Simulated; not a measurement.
**GaIr4: one candidate of a structure search**

The task: take a trial cell of GaIr4 to zero force and stress.

Computed with an electronic-structure code (DFT PBE, scalar-relativistic, plane waves, PAW, unless a step's input says otherwise).

### Step 1. Starting point

It takes space group Pm-3m (No. 221, cubic). Conventional cell: a = 4.515 Å, b = 4.515 Å, c = 4.515 Å, α = 90.00°, β = 90.00°, γ = 90.00°. Ga (site symmetry m-3m) is surrounded by 6 Ir at 2.26 Å. Ir (site symmetry 4/mmm) is surrounded by 2 Ga at 2.26 Å. Around Ir (site symmetry m-3m) lie 12 Ir at 3.19 Å.

As a file:

```
CELL_PARAMETERS angstrom
4.51480 0.00000 0.00000
0.00000 4.51480 0.00000
0.00000 0.00000 4.51480
ATOMIC_POSITIONS crystal
Ga 0.00000 0.00000 0.00000
Ir 0.50000 0.00000 0.00000
Ir 0.00000 0.50000 0.00000
Ir 0.00000 0.00000 0.50000
Ir 0.50000 0.50000 0.50000
```

The cell is invented: random cell by space group and Wyckoff sites (Pm-3m, No. 221). Lengths come from tabulated atomic sizes and are only a guess.

### Step 2. Probe: one point on a coarse mesh

Input file input.yaml:

```yaml
crystal:
  lattice:
    - [4.51479999, 0.0, 0.0]
    - [0.0, 4.51479999, 0.0]
    - [0.0, 0.0, 4.51479999]
  atoms:
    - { symbol: Ga, position: [0.0, 0.0, 0.0] }
    - { symbol: Ir, position: [0.5, 0.0, 0.0] }
    - { symbol: Ir, position: [0.0, 0.5, 0.0] }
    - { symbol: Ir, position: [0.0, 0.0, 0.5] }
    - { symbol: Ir, position: [0.5, 0.5, 0.5] }
basis:
  ecutwfc: 420
kpoints:
  mp_grid: { grid: [4, 4, 4] }
hamiltonian:
  xc: pbe
scf:
  occupations: { method: gaussian, width: 0.1 }
  lower_state_search: "off"
output:
  forces: true
  stress: true
  eigenvalues: true
```

Launch:

```bash
$ dft run input.yaml --threads 1 --pin off --max-ram 2560MiB --backend cpu --events-out ev --progress --plain --runs-dir out
```

Output, shortened:

```text
[...]
SCF converged after 7 iterations
Free energy (F): -51515.822038 eV
[...]
E sigma→0 (E₀):  -51515.799052 eV
Entropy (-TS):   -0.045972 eV (-9.194 meV/atom)
Fermi energy:    16.061150 eV
[...]
--- Forces (eV/Å), atoms counted from 1 ---
  atom   1  Ga    -0.00000000    -0.00000000     0.00000000
  atom   2  Ir    -0.00000000    -0.00000000     0.00000000
  atom   3  Ir     0.00000000     0.00000000    -0.00000000
  atom   4  Ir     0.00000000    -0.00000000    -0.00000000
  atom   5  Ir     0.00000000    -0.00000000     0.00000000
[...]
--- Stress (GPa, compression-positive) ---
       -5.504474       0.000000       0.000000
        0.000000      -5.504474       0.000000
        0.000000       0.000000      -5.504474
  P = ⅓ Tr σ = -5.5045 GPa (-55.045 kbar)
--- Band table (eV; the first three rows and the last of 10) ---
[...]
```

Run time: 4.6 s. Hardware: 1 thread of Intel Xeon at 2.50GHz (Skylake/Cascade Lake), shared host; peak memory 0.38 GiB.

From the probe: pressure -5.5 GPa, largest force 0.00 eV/Å, gap on this mesh none (metal). A cheap, loose relaxation comes first.

### Step 3. A loose first relaxation

Changes to input.yaml since step 2:

```diff
@@ -24 +24,6 @@
   eigenvalues: true
+relax:
+  adjacent_minimum: "off"
+  f_tol: 0.04
+  max_steps: 70
+  cell: { stress_tol: 0.4 }
```

Launch:

```bash
$ dft run input.yaml --threads 1 --pin off --max-ram 2560MiB --backend cpu --events-out ev --progress --plain --runs-dir out
```

Output:

```text
Warning: RAYON_NUM_THREADS=1 ignored (pool sized by the plan → 1); use --threads N
Engine: dft, x86_64-unknown-linux-gnu
Pseudopotentials: kind: paw
Pseudopotential: Ga, paw, valence charge 13, recommended cutoff 420 eV (normal), Ga.paw
Pseudopotential: Ir, paw, valence charge 17, recommended cutoff 420 eV (normal), Ir.paw
Functional definition: PBE
  parameter kappa = 0.804
  parameter beta = 0.06672455060314922
  exchange = pbe_x(kappa = kappa, mu = beta*pi^2/3)
  correlation = pbe_c(beta = beta)
Crystal: 5 atoms, lattice volume = 92.027 Å³
Basis set: ecut = 420 eV, 1791 PW (Γ), exchange–correlation on 64×64×64 points (8 copies of the dense FFT grid, shifted against one another)
Bands: 49, of which v1, the nominal top of the filled ones, is band 41 counted from 1 (40 counted from 0)
Symmetry: 48 space group operations
Space group: Pm-3m (ITA 221), of the structure as read, at distance tolerance 4.5e-5 Å
k-points: 10 of 64
Non-local potential: Ga, projectors of the file, l = 0: 2, l = 1: 2, l = 2: 3, l = 3: 1
Non-local potential: Ir, projectors of the file, l = 0: 3, l = 1: 2, l = 2: 2, l = 3: 1
PAW form: soft (Blöchl's): semilocal exchange-correlation on the pseudo side does not see the compensation charge
PAW one-centre angular grid: Ga, 590 points (default); XC on 64 Gauss nodes
PAW one-centre angular grid: Ir, 590 points (default); XC on 64 Gauss nodes
Initial density: superposition of atomic densities (neutral atoms: chi_scale 0, normalization atom), corrected by the library's trained network
Initial wavefunctions: pseudopotential atomic-orbital guess
Functional: x = pbe(κ = 0.804, μ = 0.2195149727645171), c = pbe(β = 0.06672455060314922)
SCF iter   1: F=—  HF=-51515.826868 eV  |F-HF|=—  |Δ(HF+E_count)|=         —  Δρ=1.00e-2  dr2=5.28e-2  ethr=1.77e-3  ⟨swp⟩=6.5  Hψ=1679  notcnv=0
preconditioner: auto → Kerker (q_TF=auto, 2.671 Å⁻¹)  [metal: Δε(μ)=0.066 eV  Ē_g=8.111 eV  σ=0.100 eV  W_gap=0.33  n_scr=26 (ndim 8)  ℏωp=27.1 eV  f_vac=0.000  D(μ)=8.75/eV (n_scr^D=92)]
SCF iter   2: F=—  HF=-51515.823038 eV  |F-HF|=—  |Δ(HF+E_count)|=   3.83e-3  Δρ=4.89e-3  dr2=1.23e-2  ethr=6.52e-5  ⟨swp⟩=1.0  Hψ=570  notcnv=0
SCF iter   3: F=—  HF=-51515.822099 eV  |F-HF|=—  |Δ(HF+E_count)|=   9.39e-4  Δρ=5.45e-4  dr2=2.32e-4  ethr=1.52e-5  ⟨swp⟩=1.3  Hψ=473  notcnv=0
SCF iter   4: F=—  HF=-51515.822134 eV  |F-HF|=—  |Δ(HF+E_count)|=   3.54e-5  Δρ=2.62e-4  dr2=3.39e-5  ethr=2.86e-7  ⟨swp⟩=2.0  Hψ=664  notcnv=0
SCF iter   5: F=—  HF=-51515.822038 eV  |F-HF|=—  |Δ(HF+E_count)|=   9.62e-5  Δρ=9.02e-5  dr2=8.11e-6  ethr=4.18e-8  ⟨swp⟩=2.0  Hψ=642  notcnv=0
SCF iter   6: F=—  HF=-51515.822038 eV  |F-HF|=—  |Δ(HF+E_count)|=   4.81e-7  Δρ=2.32e-5  dr2=8.17e-7  ethr=1.00e-8  ⟨swp⟩=2.0  Hψ=624  notcnv=0
SCF iter   7: F=-51515.822038 eV  HF=-51515.822038 eV  |F-HF|=1.52e-8  |Δ(HF+E_count)|=   1.07e-7  Δρ=5.43e-6  dr2=4.13e-8  ethr=1.23e-10  ⟨swp⟩=7.1  Hψ=1846  notcnv=0
SCF 1 converged in 7 iterations: F = -51515.822038 eV  dr2 = 4.13e-8
relax step   1: F+E_penalty+E_count = -51515.82203758 eV  Δ(F+E_penalty+E_count) = +0.000e0 eV  max|allowed force component| = 2.305e-28 eV/Å  Δτ_max = 0.0000 Å  P = -5.504 GPa  Ω = 92.027 Å³  (7 SCF iters, dr2 threshold 1.00e-7 eV, accepted)
Crystal: 5 atoms, lattice volume = 87.843 Å³
Basis set: ecut = 420 eV, 1743 PW (Γ), exchange–correlation on 64×64×64 points (8 copies of the dense FFT grid, shifted against one another)
Initial density: handed on by an earlier stage of this run
Initial wavefunctions: those handed on with the density
iter 1 solved again at ethr=7.39e-5 eV; its pass at ethr=3.10e-3 eV (dr2=5.99e-2 eV) is discarded
SCF iter   1: F=—  HF=-51515.881248 eV  |F-HF|=—  |Δ(HF+E_count)|=         —  Δρ=5.25e-3  dr2=6.07e-2  ethr=7.39e-5  ⟨swp⟩=1.1  Hψ=1985  notcnv=0
preconditioner: auto → Kerker (q_TF=auto, 2.692 Å⁻¹)  [metal: Δε(μ)=0.072 eV  Ē_g=8.457 eV  σ=0.100 eV  W_gap=0.36  n_scr=26 (ndim 8)  ℏωp=27.7 eV  f_vac=0.000  D(μ)=8.23/eV (n_scr^D=92)]
SCF iter   2: F=—  HF=-51515.877003 eV  |F-HF|=—  |Δ(HF+E_count)|=   4.25e-3  Δρ=2.90e-3  dr2=2.00e-2  ethr=7.39e-5  ⟨swp⟩=1.0  Hψ=490  notcnv=0
SCF iter   3: F=—  HF=-51515.875353 eV  |F-HF|=—  |Δ(HF+E_count)|=   1.65e-3  Δρ=9.14e-4  dr2=1.24e-3  ethr=2.47e-5  ⟨swp⟩=2.0  Hψ=549  notcnv=0
SCF iter   4: F=—  HF=-51515.874899 eV  |F-HF|=—  |Δ(HF+E_count)|=   4.53e-4  Δρ=3.20e-4  dr2=1.84e-4  ethr=1.53e-6  ⟨swp⟩=2.0  Hψ=648  notcnv=0
SCF iter   5: F=—  HF=-51515.874805 eV  |F-HF|=—  |Δ(HF+E_count)|=   9.39e-5  Δρ=7.33e-5  dr2=6.50e-6  ethr=2.27e-7  ⟨swp⟩=2.0  Hψ=688  notcnv=0
SCF iter   6: F=-51515.874805 eV  HF=-51515.874805 eV  |F-HF|=1.25e-7  |Δ(HF+E_count)|=   1.06e-7  Δρ=2.24e-5  dr2=4.41e-7  ethr=6.17e-10  ⟨swp⟩=3.9  Hψ=2062  notcnv=0
SCF 2 converged in 6 iterations: F = -51515.874805 eV  dr2 = 4.41e-7
relax step   2: F+E_penalty+E_count = -51515.87480517 eV  Δ(F+E_penalty+E_count) = -5.277e-2 eV  max|allowed force component| = 1.291e-29 eV/Å  Δτ_max = 0.0000 Å  P = +1.926 GPa  Ω = 87.843 Å³  energy of the carried Pulay correction = +1.682e-3 eV  (6 SCF iters, dr2 threshold 5.00e-7 eV, accepted)
Crystal: 5 atoms, lattice volume = 88.890 Å³
iter 1 solved again at ethr=5.17e-6 eV; its pass at ethr=3.10e-3 eV (dr2=4.19e-3 eV) is discarded
SCF iter   1: F=—  HF=-51515.880728 eV  |F-HF|=—  |Δ(HF+E_count)|=         —  Δρ=1.39e-3  dr2=4.23e-3  ethr=5.17e-6  ⟨swp⟩=1.0  Hψ=1979  notcnv=0
preconditioner: auto → Kerker (q_TF=auto, 2.686 Å⁻¹)  [metal: Δε(μ)=0.044 eV  Ē_g=8.363 eV  σ=0.100 eV  W_gap=0.24  n_scr=26 (ndim 8)  ℏωp=27.6 eV  f_vac=0.000  D(μ)=8.54/eV (n_scr^D=92)]
SCF iter   2: F=—  HF=-51515.880423 eV  |F-HF|=—  |Δ(HF+E_count)|=   3.05e-4  Δρ=7.62e-4  dr2=1.37e-3  ethr=5.17e-6  ⟨swp⟩=1.0  Hψ=490  notcnv=0
SCF iter   3: F=—  HF=-51515.880302 eV  |F-HF|=—  |Δ(HF+E_count)|=   1.21e-4  Δρ=2.34e-4  dr2=7.17e-5  ethr=1.69e-6  ⟨swp⟩=2.0  Hψ=534  notcnv=0
SCF iter   4: F=—  HF=-51515.880206 eV  |F-HF|=—  |Δ(HF+E_count)|=   9.64e-5  Δρ=8.24e-5  dr2=1.06e-5  ethr=8.85e-8  ⟨swp⟩=2.0  Hψ=663  notcnv=0
iter 5 did not close the SCF: its close was put off for the readings that it lacked (scf_convergence_deferred on its scf_iter line)
SCF iter   5: F=-51515.880202 eV  HF=-51515.880202 eV  |F-HF|=3.07e-7  |Δ(HF+E_count)|=   3.27e-6  Δρ=1.71e-5  dr2=4.86e-7  ethr=1.31e-8  ⟨swp⟩=2.1  Hψ=720  notcnv=0
SCF iter   6: F=-51515.880202 eV  HF=-51515.880202 eV  |F-HF|=1.08e-8  |Δ(HF+E_count)|=   5.41e-8  Δρ=5.73e-6  dr2=2.83e-8  ethr=6.00e-10  ⟨swp⟩=2.6  Hψ=1659  notcnv=0
SCF 3 converged in 6 iterations: F = -51515.880202 eV  dr2 = 2.83e-8
relax step   3: F+E_penalty+E_count = -51515.88020237 eV  Δ(F+E_penalty+E_count) = -5.397e-3 eV  max|allowed force component| = 3.418e-30 eV/Å  Δτ_max = 0.0000 Å  P = -0.123 GPa  Ω = 88.890 Å³  energy of the carried Pulay correction = +1.254e-3 eV  (6 SCF iters, dr2 threshold 5.00e-7 eV, accepted)
Basis set: ecut = 420 eV, 1743 PW (Γ), exchange–correlation on 60×60×60 points (8 copies of the dense FFT grid, shifted against one another)
Initial wavefunctions: pseudopotential atomic-orbital guess (no wavefunctions were taken with the density)
iter 1 solved again at ethr=2.70e-7 eV; its pass at ethr=3.10e-3 eV (dr2=2.19e-4 eV) is discarded
SCF iter   1: F=—  HF=-51515.878762 eV  |F-HF|=—  |Δ(HF+E_count)|=         —  Δρ=1.02e-4  dr2=1.65e-6  ethr=2.70e-7  ⟨swp⟩=3.0  Hψ=2739  notcnv=0
preconditioner: auto → Kerker (q_TF=auto, 2.686 Å⁻¹)  [metal: Δε(μ)=0.042 eV  Ē_g=8.368 eV  σ=0.100 eV  W_gap=0.23  n_scr=26 (ndim 8)  ℏωp=27.6 eV  f_vac=0.000  D(μ)=8.46/eV (n_scr^D=92)]
SCF iter   2: F=—  HF=-51515.878648 eV  |F-HF|=—  |Δ(HF+E_count)|=   1.14e-4  Δρ=5.76e-5  dr2=6.67e-7  ethr=2.03e-9  ⟨swp⟩=2.4  Hψ=805  notcnv=0
SCF iter   3: F=—  HF=-51515.878648 eV  |F-HF|=—  |Δ(HF+E_count)|=   1.19e-7  Δρ=8.77e-6  dr2=1.54e-8  ethr=8.23e-10  ⟨swp⟩=2.0  Hψ=757  notcnv=0
SCF iter   4: F=—  HF=-51515.878648 eV  |F-HF|=—  |Δ(HF+E_count)|=   5.30e-8  Δρ=3.02e-6  dr2=9.73e-9  ethr=1.90e-11  ⟨swp⟩=2.0  Hψ=878  notcnv=0
iter 5 did not close the SCF: its close was put off for the readings that it lacked (scf_convergence_deferred on its scf_iter line)
SCF iter   5: F=-51515.878648 eV  HF=-51515.878648 eV  |F-HF|=4.37e-10  |Δ(HF+E_count)|=  2.76e-10  Δρ=8.82e-7  dr2=9.88e-10  ethr=1.20e-11  ⟨swp⟩=2.0  Hψ=644  notcnv=0
SCF iter   6: F=-51515.878648 eV  HF=-51515.878648 eV  |F-HF|=4.37e-11  |Δ(HF+E_count)|=  9.46e-11  Δρ=2.51e-7  dr2=7.77e-11  ethr=1.22e-12  ⟨swp⟩=2.1  Hψ=1600  notcnv=0
SCF 4 converged in 6 iterations: F = -51515.878648 eV  dr2 = 7.77e-11
relax step   4: F+E_penalty+E_count = -51515.87864796 eV  Δ(F+E_penalty+E_count) = +1.554e-3 eV  max|allowed force component| = 2.235e-29 eV/Å  Δτ_max = 0.0000 Å  P = -0.105 GPa  Ω = 88.890 Å³  stress off target by 1.05e-1 GPa  SCF on the basis re-selected at this cell (its energy is not comparable with the rows above)  (6 SCF iters)
basis re-selected at this cell: Δ(F+E_penalty+E_count) = +1.554e-3 eV, ΔP = +0.017 GPa vs the last step (what re-selecting the basis moved, of the pressure what is left beyond the Pulay correction that the steps carried, after the strain that the cell walked since its last selection, with what the two solves' SCF thresholds leave and, on support functions, any second-order correction that the steps lacked; it is no measure of the basis error at this ecutwfc). The dense FFT grid was sized anew with the basis: this SCF ran on 30×30×30 points, the steps before it on 32×32×32, so part of this shift can come from that change (see relax.cell in the input reference). This SCF's stress stands 1.05e-1 GPa from its target on what of the cell is left free (relax.cell.stress_tol is 4.00e-1 GPa) and its largest allowed force component is 2.24e-29 eV/Å (relax.f_tol is 4.00e-2 eV/Å): within both
SCF converged after 6 iterations
Free energy (F): -51515.878648 eV
Harris-Foulkes:  -51515.878648 eV  (|F-HF|=4.37e-11)
Internal energy: -51515.836336 eV  (E = F + TS)
E sigma→0 (E₀):  -51515.857492 eV
Entropy (-TS):   -0.042312 eV (-8.462 meV/atom)
Fermi energy:    16.848493 eV
--- Per-component energies (eV) ---
  E_band       = -790.234433
  E_kinetic    = 2605.809345
  E_local      = -7917.843129  (includes V_loc(G=0)·N_el)
  E_nonlocal   = 719.778492
  E_hartree    = 3192.214737
  E_xc         = -1134.961533
  E_vxc        = -1249.607004  (∫ρ·V_xc dr)
  E_paw        = -38879.798095  (= ΣΔE_a)
  E_vpaw       = -1332.802221  (= ΣTr[D̂ρ^β])
  E_aug_tail   = 0.000163  (compensation charges beyond the density's cutoff)
  E_ewald      = -10101.036316
  E_smearing   = -0.042312  (= −TS)
  E_closure    = 0.000000  (closes the sum)
  Σ components = -51515.878648   (vs F -51515.878648, Δ=0.00e0)
--- Forces (eV/Å), atoms counted from 1 ---
  atom   1  Ga     0.00000000     0.00000000    -0.00000000
  atom   2  Ir     0.00000000     0.00000000     0.00000000
  atom   3  Ir     0.00000000     0.00000000    -0.00000000
  atom   4  Ir    -0.00000000     0.00000000    -0.00000000
  atom   5  Ir     0.00000000     0.00000000    -0.00000000
  max |Σ_I F_I| component: 2.50e-29 eV/Å
--- Stress (GPa, compression-positive) ---
       -0.105412       0.000000      -0.000000
        0.000000      -0.105412      -0.000000
       -0.000000      -0.000000      -0.105412
  P = ⅓ Tr σ = -0.1054 GPa (-1.054 kbar)
--- Band table (eV; the first three rows and the last of 10) ---
  k-point 0: bands = ["-74.8535", "-74.8461", "-74.8461", "-74.6470", "-31.9998", "-31.9998", "-31.9998", "-31.6742", "-31.6742", "-31.6742", "-31.6585", "-31.6585", "-31.6585", "-31.4675", "-31.4675", "-31.4675", "1.7429", "1.7429", "2.0852", "2.0852", "2.0852", "6.0524", "10.9306", "12.7439", "12.7439", "12.7883", "12.7883", "12.7883", "14.6793", "14.6793", "14.6793", "15.8046", "15.8046", "16.4012", "16.4012", "16.4012", "16.9408", "16.9408", "16.9953", "16.9953", "16.9953", "17.1464", "17.5183", "17.5183", "17.5183", "21.8764", "21.8764", "22.1399", "23.2598"]
  k-point 1: bands = ["-74.8525", "-74.8470", "-74.8461", "-74.6470", "-32.0003", "-31.9974", "-31.9974", "-31.6739", "-31.6726", "-31.6726", "-31.6601", "-31.6601", "-31.6587", "-31.4735", "-31.4702", "-31.4702", "1.7437", "1.8523", "2.0863", "2.1121", "2.1121", "6.5495", "11.2850", "12.7478", "12.9446", "12.9446", "12.9891", "13.1486", "13.7736", "14.3808", "14.7568", "14.7568", "15.0880", "15.0880", "15.8280", "15.8878", "16.5630", "16.6209", "16.7355", "16.7355", "16.8822", "16.9961", "17.5183", "18.9261", "18.9261", "21.2622", "21.2676", "23.4881", "23.5506"]
  k-point 2: bands = ["-74.8510", "-74.8485", "-74.8461", "-74.6471", "-32.0010", "-31.9949", "-31.9949", "-31.6732", "-31.6717", "-31.6717", "-31.6610", "-31.6610", "-31.6590", "-31.4795", "-31.4729", "-31.4729", "1.7445", "1.9573", "2.0874", "2.1393", "2.1393", "7.3296", "10.9405", "12.8959", "12.9008", "13.2599", "13.2599", "13.3400", "13.7507", "13.9356", "13.9981", "13.9981", "15.1843", "15.6484", "15.6484", "15.6933", "15.6933", "15.7872", "15.8360", "16.1543", "16.7086", "16.9969", "17.5183", "20.2271", "20.2271", "20.8258", "20.9623", "23.2015", "23.2015"]
  k-point 9: bands = ["-74.8485", "-74.8485", "-74.8485", "-74.6471", "-32.0974", "-31.9520", "-31.9520", "-31.7223", "-31.7223", "-31.7223", "-31.6232", "-31.6232", "-31.6232", "-31.4661", "-31.4661", "-31.4661", "2.1185", "2.1185", "2.1910", "2.1910", "2.1910", "10.3348", "10.3348", "10.3348", "10.8069", "12.2723", "13.6937", "13.6937", "13.6937", "14.4557", "14.4557", "14.4557", "14.9349", "14.9349", "16.6496", "16.6496", "16.6496", "16.9034", "16.9034", "16.9034", "16.9766", "16.9766", "16.9766", "17.2370", "17.2370", "19.8303", "19.8303", "19.8303", "20.6330"]
--- Relaxed structure (3 steps of the walk, 3 accepted, 1 SCFs on fresh bases) ---
  F+E_penalty+E_count = -51515.87864796 eV   max|allowed force component| = 2.235e-29 eV/Å   (the final SCF, on the basis selected at the relaxed cell)
  cell:  # Å, volume = 88.8902 Å³
    - [4.46290877845485, -3.851859888774472e-34, -1.2839532962581572e-34]
    - [0.0, 4.46290877845485, 0.0]
    - [-3.209883240645393e-34, 0.0, 4.46290877845485]
  atoms:
    - { symbol: Ga, position: [-3.867671849867757e-34, -1.478815707302841e-34, -5.687752720395296e-36] }
    - { symbol: Ir, position: [0.5, -4.83458981233713e-35, -1.9907134521383528e-35] }
    - { symbol: Ir, position: [5.232732502763177e-34, 0.5, -4.834589812335999e-35] }
    - { symbol: Ir, position: [4.095181958683917e-34, 2.929192651003883e-34, 0.5] }
    - { symbol: Ir, position: [0.5, 0.5, 0.5] }
```

Run time: 22 s. Hardware: 1 thread of Intel Xeon at 2.50GHz (Skylake/Cascade Lake), shared host; peak memory 0.41 GiB.

Step by step:

```csv
step,E - E(step 1) (eV/cell),largest force component (eV/Å),pressure (GPa),volume (Å³)
1,0.0000,0.0000,-5.50,92.03
2,-0.0528,0.0000,1.93,87.84
3,-0.0582,0.0000,-0.12,88.89
4,-0.0566,0.0000,-0.11,88.89
```

Step 1 is the start. Step 4 repeats the geometry before it on a plane-wave basis chosen anew for that cell, so its energy need not be comparable with the rows above.

|  | before | after | change |
| --- | --- | --- | --- |
| a (Å) | 4.515 | 4.463 | -1.1 % |
| b (Å) | 4.515 | 4.463 | -1.1 % |
| c (Å) | 4.515 | 4.463 | -1.1 % |
| volume (Å³/atom) | 18.41 | 17.78 | -3.4 % |
| shortest distance (Å) | 2.257 | 2.231 | -1.1 % |
| space group (0.01 Å) | Pm-3m | Pm-3m | same |

The run keeps the 48 symmetry operations of the start, so it could not have lowered the symmetry.

### Step 4. Spin check on a coarse mesh

Input file input.yaml:

```yaml
crystal:
  lattice:
    - [4.4629087785, 0.0, 0.0]
    - [0.0, 4.4629087785, 0.0]
    - [0.0, 0.0, 4.4629087785]
  atoms:
    - { symbol: Ga, position: [0.0, 0.0, 0.0] }
    - { symbol: Ir, position: [0.5, 0.0, 0.0], spin: 1.0 }
    - { symbol: Ir, position: [0.0, 0.5, 0.0], spin: 1.0 }
    - { symbol: Ir, position: [0.0, 0.0, 0.5], spin: 1.0 }
    - { symbol: Ir, position: [0.5, 0.5, 0.5], spin: 1.0 }
basis:
  ecutwfc: 420
kpoints:
  mp_grid: { grid: [4, 4, 4] }
hamiltonian:
  xc: pbe
scf:
  occupations: { method: gaussian, width: 0.1 }
  lower_state_search: "off"
output:
  forces: true
  stress: true
  eigenvalues: true
  populations: true
magnetization:
  spin_polarized: true
```

Launch:

```bash
$ dft run input.yaml --threads 1 --pin off --max-ram 2560MiB --backend cpu --events-out ev --progress --plain --runs-dir out
```

Output, shortened:

```text
[...]
SCF converged after 45 iterations
Magnetization: 0.0001 μB (40.5000 up, 40.5000 down)
Absolute magnetization: 0.0001 μB (∫|ρ↑−ρ↓|, with the PAW one-centre terms)
Spin contamination: 0.0000 ħ² per cell (⟨S²⟩ above its minimum at these occupations)
Per-site moments (μB) at R_I (Å): [(-4.3819273303744706e-7, 0.920474935565625), (1.8070134479498844e-5, 0.920474935565625), (1.8070134479330274e-5, 0.920474935565625), (1.8070134479542246e-5, 0.920474935565625), (4.0313871630534295e-5, 1.3017481377014075)]
Free energy (F): -51515.878648 eV
[...]
E sigma→0 (E₀):  -51515.857492 eV
Entropy (-TS):   -0.042312 eV (-8.462 meV/atom)
Fermi energy:    16.848495 eV
[...]
--- Forces (eV/Å), atoms counted from 1 ---
  atom   1  Ga     0.00000000    -0.00000000    -0.00000000
  atom   2  Ir     0.00000000    -0.00000000     0.00000000
  atom   3  Ir     0.00000000    -0.00000000     0.00000000
  atom   4  Ir     0.00000000    -0.00000000    -0.00000000
  atom   5  Ir     0.00000000    -0.00000000    -0.00000000
[...]
--- Stress (GPa, compression-positive) ---
       -0.105428      -0.000000       0.000000
       -0.000000      -0.105428       0.000000
        0.000000       0.000000      -0.105428
  P = ⅓ Tr σ = -0.1054 GPa (-1.054 kbar)
--- Band table (eV; the first three rows and the last of 20) ---
[...]
--- Löwdin populations: 5 sites ---
  site symbol       q [e]    m [muB]
     0     Ga     13.7559    -0.0000
     1     Ir     16.6495     0.0000
     2     Ir     16.6495     0.0000
     3     Ir     16.6495     0.0000
     4     Ir     16.7152     0.0000
  spilling = 0.007166 (of n_electrons = 81.000000)
```

Wall time 97 s (1 thread of Intel Xeon at 2.50GHz (Skylake/Cascade Lake), shared host); peak memory 0.56 GiB.

Per atom:

```csv
atom,Löwdin electrons
Ga1,13.76
Ir2,16.65
Ir3,16.65
Ir4,16.65
Ir5,16.72
```

The Löwdin counts miss 0.58 of the 81 electrons, which the atomic orbitals do not span, so they are no charges.

The same cell is solved with trial moments on Ir. The largest site moment that stays is 0.00 μB and the cell's total 0.00 μB. The workflow keeps spin only above 0.25 μB on a site, so the next run goes without spin.

(Continued in part 2 of 2.)
